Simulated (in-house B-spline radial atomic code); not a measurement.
# Bh⁹⁰⁺: excited configurations in jj coupling

How much energy does it take to promote electrons of Bh⁹⁰⁺ to other shells? Each configuration is solved by itself and compared with the reference.

Method: Dirac-Hartree-Fock, average of configuration, Fermi nucleus, basis-set limit. Code: in-house B-spline radial atomic code version 1.

## 1. What is computed

- element: bohrium (Z = 107)
- charge: +90
- electrons: 17
- configuration: 1s2 2s2 2p6 3s2 3p-2 3p+3
- Hamiltonian: Dirac-Coulomb
- nucleus: Fermi, rms radius 5.973 fm

In configurations, a minus sign after the shell means j = l − 1/2 and a plus sign j = l + 1/2; the count of electrons follows.

Settings, as recorded:

```ini
Z = 107
electrons = 17.0
configuration = 1s2 2s2 2p6 3s2 3p-2 3p+3
hamiltonian = dirac
method = hf
spin_polarised = False
nucleus = fermi
rms_radius = 5.973322202599964
mass_number = 270
atomic_mass = 270.133366
speed_of_light = 137.035999084
```

This reference run was done before. Its total energy is -30369.096915 hartree, and its levels are (the highest eight at most):

```csv
orbital,occupation,energy (eV),<r> (bohr)
1s1/2,2,-179322.3,0.01069
2s1/2,2,-42828.8,0.04358
2p1/2,2,-41887.2,0.03430
2p3/2,4,-33344.1,0.04647
3s1/2,2,-16814.0,0.1100
3p1/2,2,-16442.4,0.1016
3p3/2,3,-14130.8,0.1203
```

## 2. Configuration 1s2 2s2 2p6 3s2 3p-1 3p+3 6g+1

Settings: those of step 1 with these lines changed.

```diff
@@ -2,3 +2,3 @@
 electrons = 17.0
-configuration = 1s2 2s2 2p6 3s2 3p-2 3p+3
+configuration = 1s2 2s2 2p6 3s2 3p-1 3p+3 6g+1
 hamiltonian = dirac
```

From the run's result record (rounded, not every field):

```text
{
  "status": "converged",
  "scf [iteration, energy, orbital gradient]": [
    [1, -29816.6515499, 23.0],
    [2, -29880.6609698, 0.807],
    [3, -29880.7273338, 0.389],
    [4, -29880.7427187, 0.187],
    [5, -29880.7473523, 0.00674],
    [6, -29880.7473588, 5.65e-06],
    [7, -29880.7473588, 4.13e-08]
  ],
  "energy [hartree]": {"total": -29880.7473588, "kinetic": 43843.9325773, "nuclear": -75660.1970916, "coulomb": 2205.98901192, "exact_exchange": -270.471856467},
  "breit [hartree]": {"gaunt": 57.86439, "retardation": -5.079153, "frequency_dependence": -1.883998},
  "qed [hartree]": {"self_energy": 66.81108, "uehling": -21.90077, "wichmann_kroll": 1.342972},
  "recoil [hartree]": 0.03894191,
  "total_with_corrections [hartree]": -29783.553896,
  "orbitals [hartree, bohr; first row names the columns]": [
    ["name", "occ", "eps", "<r>"],
    ["1s1/2", 2.0, -6601.6839, 0.010691],
    ["2s1/2", 2.0, -1582.5608, 0.043541],
    ["2p1/2", 2.0, -1547.9312, 0.0343],
    ["2p3/2", 4.0, -1233.8343, 0.046409],
    ["3s1/2", 2.0, -622.94757, 0.10968],
    ["3p1/2", 1.0, -610.52366, 0.10123],
    ["3p3/2", 3.0, -524.42768, 0.11979],
    ["6g9/2", 1.0, -115.83923, 0.47795]
  ],
  "sum_r [bohr^k]": {"-1": 707.6541, "1": 1.520599, "2": 0.3659471},
  "energy_minus_base [hartree]": 488.349556,
  "energy_minus_base_with_corrections [hartree]": 486.525123
}
```

Run time: 0.27 s. Hardware: 1 thread, shared host.

energy_minus_base is the energy less that of the reference run.

## 3. Run with 1s2 2s2 2p-1 2p+4 3s2 3p-2 3p+3 7f+1

Settings: those of step 2 with these lines changed.

```diff
@@ -2,3 +2,3 @@
 electrons = 17.0
-configuration = 1s2 2s2 2p6 3s2 3p-1 3p+3 6g+1
+configuration = 1s2 2s2 2p-1 2p+4 3s2 3p-2 3p+3 7f+1
 hamiltonian = dirac
```

Results of the run:

```text
{
  "status": "converged",
  "scf [iteration, energy, orbital gradient]": [
    [1, -28850.4975326, 24.0],
    [2, -28916.140525, 0.951],
    [3, -28916.1823557, 0.462],
    [4, -28916.1922304, 0.224],
    [5, -28916.1952807, 0.00673],
    [6, -28916.1952831, 1.4e-05],
    [7, -28916.1952831, 2.04e-07]
  ],
  "energy [hartree]": {"total": -28916.1952831, "kinetic": 42110.3881662, "nuclear": -72818.8058075, "coulomb": 2039.98643877, "exact_exchange": -247.76408056},
  "breit [hartree]": {"gaunt": 52.55983, "retardation": -4.734784, "frequency_dependence": -1.924606},
  "qed [hartree]": {"self_energy": 66.22555, "uehling": -21.67163, "wichmann_kroll": 1.325008},
  "recoil [hartree]": 0.04010514,
  "total_with_corrections [hartree]": -28824.3758135,
  "orbitals [hartree, bohr; first row names the columns]": [
    ["name", "occ", "eps", "<r>"],
    ["1s1/2", 2.0, -6624.2546, 0.010683],
    ["2s1/2", 2.0, -1592.6417, 0.043408],
    ["2p1/2", 1.0, -1563.4421, 0.034236],
    ["2p3/2", 4.0, -1244.1726, 0.04619],
    ["3s1/2", 2.0, -626.90554, 0.10923],
    ["3p1/2", 2.0, -613.62113, 0.10075],
    ["3p3/2", 3.0, -527.70044, 0.11924],
    ["7f7/2", 1.0, -85.893173, 0.72705]
  ],
  "sum_r [bohr^k]": {"-1": 681.0951, "1": 1.83191, "2": 0.7161114},
  "energy_minus_base [hartree]": 1452.90163,
  "energy_minus_base_with_corrections [hartree]": 1445.70321
}
```

Wall time 0.28 s (1 thread, shared host).

## 4. Configuration 1s2 2s2 2p6 3s1 3p-2 3p+3 7s1

Settings: those of step 3 with these lines changed.

```diff
@@ -2,3 +2,3 @@
 electrons = 17.0
-configuration = 1s2 2s2 2p-1 2p+4 3s2 3p-2 3p+3 7f+1
+configuration = 1s2 2s2 2p6 3s1 3p-2 3p+3 7s1
 hamiltonian = dirac
```

Results of the run:

```text
{
  "status": "converged",
  "scf [iteration, energy, orbital gradient]": [
    [1, -29784.1134065, 22.7],
    [2, -29847.214191, 2.84],
    [3, -29847.2758413, 1.24],
    [4, -29847.290495, 0.537],
    [5, -29847.2951354, 0.0759],
    [6, -29847.295142, 0.0037],
    [7, -29847.2951423, 0.00319],
    [8, -29847.2951423, 0.000102],
    [9, -29847.2951423, 6.68e-05],
    [10, -29847.2951423, 7.4e-06],
    [11, -29847.2951423, 2.92e-07]
  ],
  "energy [hartree]": {"total": -29847.2951423, "kinetic": 43827.8711733, "nuclear": -75613.8174515, "coulomb": 2208.06128493, "exact_exchange": -269.410149042},
  "breit [hartree]": {"gaunt": 58.58117, "retardation": -5.125968, "frequency_dependence": -1.851649},
  "qed [hartree]": {"self_energy": 65.97799, "uehling": -21.62134, "wichmann_kroll": 1.329327},
  "recoil [hartree]": 0.03750121,
  "total_with_corrections [hartree]": -29749.96811,
  "orbitals [hartree, bohr; first row names the columns]": [
    ["name", "occ", "eps", "<r>"],
    ["1s1/2", 2.0, -6600.2563, 0.010693],
    ["2s1/2", 2.0, -1581.9612, 0.043586],
    ["2p1/2", 2.0, -1548.1498, 0.034273],
    ["2p3/2", 4.0, -1233.5956, 0.046424],
    ["3s1/2", 1.0, -623.22919, 0.11027],
    ["3p1/2", 2.0, -610.00043, 0.10133],
    ["3p3/2", 3.0, -524.41377, 0.11988],
    ["7s1/2", 1.0, -97.055869, 0.7084]
  ],
  "sum_r [bohr^k]": {"-1": 707.2118, "1": 1.743774, "2": 0.6688884},
  "energy_minus_base [hartree]": 521.801772,
  "energy_minus_base_with_corrections [hartree]": 520.110909
}
```

Wall time 0.33 s (1 thread, shared host).

## 5. Run with 1s2 2s2 2p6 3s1 3p-1 3p+4 7g+1

Settings: those of step 4 with these lines changed.

```diff
@@ -2,3 +2,3 @@
 electrons = 17.0
-configuration = 1s2 2s2 2p6 3s1 3p-2 3p+3 7s1
+configuration = 1s2 2s2 2p6 3s1 3p-1 3p+4 7g+1
 hamiltonian = dirac
```

Results of the run:

```text
{
  "status": "converged",
  "scf [iteration, energy, orbital gradient]": [
    [1, -29687.0903372, 23.0],
    [2, -29751.1713495, 0.807],
    [3, -29751.2365326, 0.389],
    [4, -29751.2516465, 0.188],
    [5, -29751.2562012, 0.00657],
    [6, -29751.2562076, 7.27e-06],
    [7, -29751.2562076, 9.05e-08]
  ],
  "energy [hartree]": {"total": -29751.2562076, "kinetic": 43427.6309931, "nuclear": -75096.0144933, "coulomb": 2184.3176728, "exact_exchange": -267.190380179},
  "breit [hartree]": {"gaunt": 57.74889, "retardation": -5.121532, "frequency_dependence": -2.020256},
  "qed [hartree]": {"self_energy": 65.7926, "uehling": -21.48237, "wichmann_kroll": 1.319714},
  "recoil [hartree]": 0.03830562,
  "total_with_corrections [hartree]": -29654.9808593,
  "orbitals [hartree, bohr; first row names the columns]": [
    ["name", "occ", "eps", "<r>"],
    ["1s1/2", 2.0, -6603.5373, 0.010691],
    ["2s1/2", 2.0, -1583.5361, 0.043566],
    ["2p1/2", 2.0, -1549.2317, 0.034297],
    ["2p3/2", 4.0, -1235.2755, 0.046364],
    ["3s1/2", 1.0, -624.82391, 0.1096],
    ["3p1/2", 1.0, -611.13086, 0.10119],
    ["3p3/2", 4.0, -524.82973, 0.11982],
    ["7g9/2", 1.0, -85.143114, 0.69017]
  ],
  "sum_r [bohr^k]": {"-1": 702.3696, "1": 1.742809, "2": 0.6504674},
  "energy_minus_base [hartree]": 617.840707,
  "energy_minus_base_with_corrections [hartree]": 615.09816
}
```

Wall time 0.28 s (1 thread, shared host).

## 6. Run with 1s2 2s2 2p-2 2p+3 3s2 3p-2 3p+3 6d-1

Settings: those of step 5 with these lines changed.

```diff
@@ -2,3 +2,3 @@
 electrons = 17.0
-configuration = 1s2 2s2 2p6 3s1 3p-1 3p+4 7g+1
+configuration = 1s2 2s2 2p-2 2p+3 3s2 3p-2 3p+3 6d-1
 hamiltonian = dirac
```

Results of the run:

```text
{
  "status": "converged",
  "scf [iteration, energy, orbital gradient]": [
    [1, -29203.3602922, 189.0],
    [2, -28046.7208461, 86.1],
    [3, -29185.7313317, 19.6],
    [4, -29252.0611367, 8.79],
    [5, -29263.2904904, 3.4],
    [6, -29265.6974131, 1.49],
    [7, -29265.9484099, 0.163],
    [8, -29265.9524115, 0.057],
    [9, -29265.9525791, 0.00448],
    [10, -29265.9525826, 0.00238],
    [11, -29265.9525827, 0.000307],
    [12, -29265.9525827, 2.91e-05],
    [13, -29265.9525827, 1.39e-05],
    [14, -29265.9525827, 2.49e-06],
    [15, -29265.9525827, 4.99e-07]
  ],
  "energy [hartree]": {"total": -29265.9525827, "kinetic": 43510.6109955, "nuclear": -74623.8944183, "coulomb": 2102.90731678, "exact_exchange": -255.576476715},
  "breit [hartree]": {"gaunt": 55.85716, "retardation": -4.719994, "frequency_dependence": -1.397211},
  "qed [hartree]": {"self_energy": 66.48896, "uehling": -22.03757, "wichmann_kroll": 1.35211},
  "recoil [hartree]": 0.03780496,
  "total_with_corrections [hartree]": -29170.3713126,
  "orbitals [hartree, bohr; first row names the columns]": [
    ["name", "occ", "eps", "<r>"],
    ["1s1/2", 2.0, -6612.2148, 0.01069],
    ["2s1/2", 2.0, -1588.7924, 0.043467],
    ["2p1/2", 2.0, -1557.3364, 0.034177],
    ["2p3/2", 3.0, -1168.365, 0.04339],
    ["3s1/2", 2.0, -625.65842, 0.10935],
    ["3p1/2", 2.0, -612.85247, 0.10092],
    ["3p3/2", 3.0, -599.53213, 0.12226],
    ["6d3/2", 1.0, -121.22148, 0.52856]
  ],
  "sum_r [bohr^k]": {"-1": 697.972, "1": 1.622724, "2": 0.4333629},
  "energy_minus_base [hartree]": 1103.14433,
  "energy_minus_base_with_corrections [hartree]": 1099.70771
}
```

Wall time 0.5 s (1 thread, shared host).

## 7. Configuration 1s2 2s2 2p6 3s2 3p-1 3p+4

Settings: those of step 6 with these lines changed.

```diff
@@ -2,3 +2,3 @@
 electrons = 17.0
-configuration = 1s2 2s2 2p-2 2p+3 3s2 3p-2 3p+3 6d-1
+configuration = 1s2 2s2 2p6 3s2 3p-1 3p+4
 hamiltonian = dirac
```

Results of the run:

```text
{
  "status": "converged",
  "scf [iteration, energy, orbital gradient]": [
    [1, -30221.8315829, 22.8],
    [2, -30284.5566261, 0.8],
    [3, -30284.6172925, 0.387],
    [4, -30284.6313867, 0.187],
    [5, -30284.6356462, 0.00635],
    [6, -30284.6356518, 6.6e-06],
    [7, -30284.6356518, 7.18e-08]
  ],
  "energy [hartree]": {"total": -30284.6356518, "kinetic": 44287.2658804, "nuclear": -76609.3281129, "coulomb": 2320.02813155, "exact_exchange": -282.601550864},
  "breit [hartree]": {"gaunt": 58.88598, "retardation": -5.265351, "frequency_dependence": -2.000952},
  "qed [hartree]": {"self_energy": 66.97513, "uehling": -21.89229, "wichmann_kroll": 1.342715},
  "recoil [hartree]": 0.03911499,
  "total_with_corrections [hartree]": -30186.5513015,
  "orbitals [hartree, bohr; first row names the columns]": [
    ["name", "occ", "eps", "<r>"],
    ["1s1/2", 2.0, -6593.0501, 0.010692],
    ["2s1/2", 2.0, -1575.4524, 0.043566],
    ["2p1/2", 2.0, -1540.3143, 0.034327],
    ["2p3/2", 4.0, -1226.9931, 0.046414],
    ["3s1/2", 2.0, -618.56602, 0.10994],
    ["3p1/2", 1.0, -605.41396, 0.10152],
    ["3p3/2", 4.0, -519.76422, 0.12021]
  ],
  "sum_r [bohr^k]": {"-1": 716.5242, "1": 1.165069, "2": 0.1258633},
  "energy_minus_base [hartree]": 84.4612628,
  "energy_minus_base_with_corrections [hartree]": 83.527718
}
```


## 8. All configurations in order

| net move | configuration | energy above the reference (eV) | with Breit, QED, recoil (eV) | largest <r> (bohr) |
| --- | --- | --- | --- | --- |
| 3p1/2 → 3p3/2 | 1s2 2s2 2p6 3s2 3p-1 3p+4 | 2298.31 | 2272.90 | 0.120 |
| 3p1/2 → 6g9/2 | 1s2 2s2 2p6 3s2 3p-1 3p+3 6g+1 | 13288.7 | 13239.0 | 0.478 |
| 3s → 7s | 1s2 2s2 2p6 3s1 3p-2 3p+3 7s1 | 14198.9 | 14152.9 | 0.708 |
| 3p1/2, 3s → 3p3/2, 7g9/2 | 1s2 2s2 2p6 3s1 3p-1 3p+4 7g+1 | 16812.3 | 16737.7 | 0.690 |
| 2p3/2 → 6d3/2 | 1s2 2s2 2p-2 2p+3 3s2 3p-2 3p+3 6d-1 | 30018.1 | 29924.6 | 0.529 |
| 2p1/2 → 7f7/2 | 1s2 2s2 2p-1 2p+4 3s2 3p-2 3p+3 7f+1 | 39535.5 | 39339.6 | 0.727 |

**Reading.** The lowest of them is 3p1/2 → 3p3/2 at 2298.31 eV and the highest 2p1/2 → 7f7/2 at 39535.5 eV. 3 of them lie more than 2 % above the ionisation threshold that Koopmans' theorem gives (14130.8 eV), where such states can decay by emitting an electron. Two partly filled shells share a symmetry and can mix in the average, which may lower the energy, for: 3s → 7s; 2p3/2 → 6d3/2. These are averages over configurations, without correlation, not spectroscopic levels.
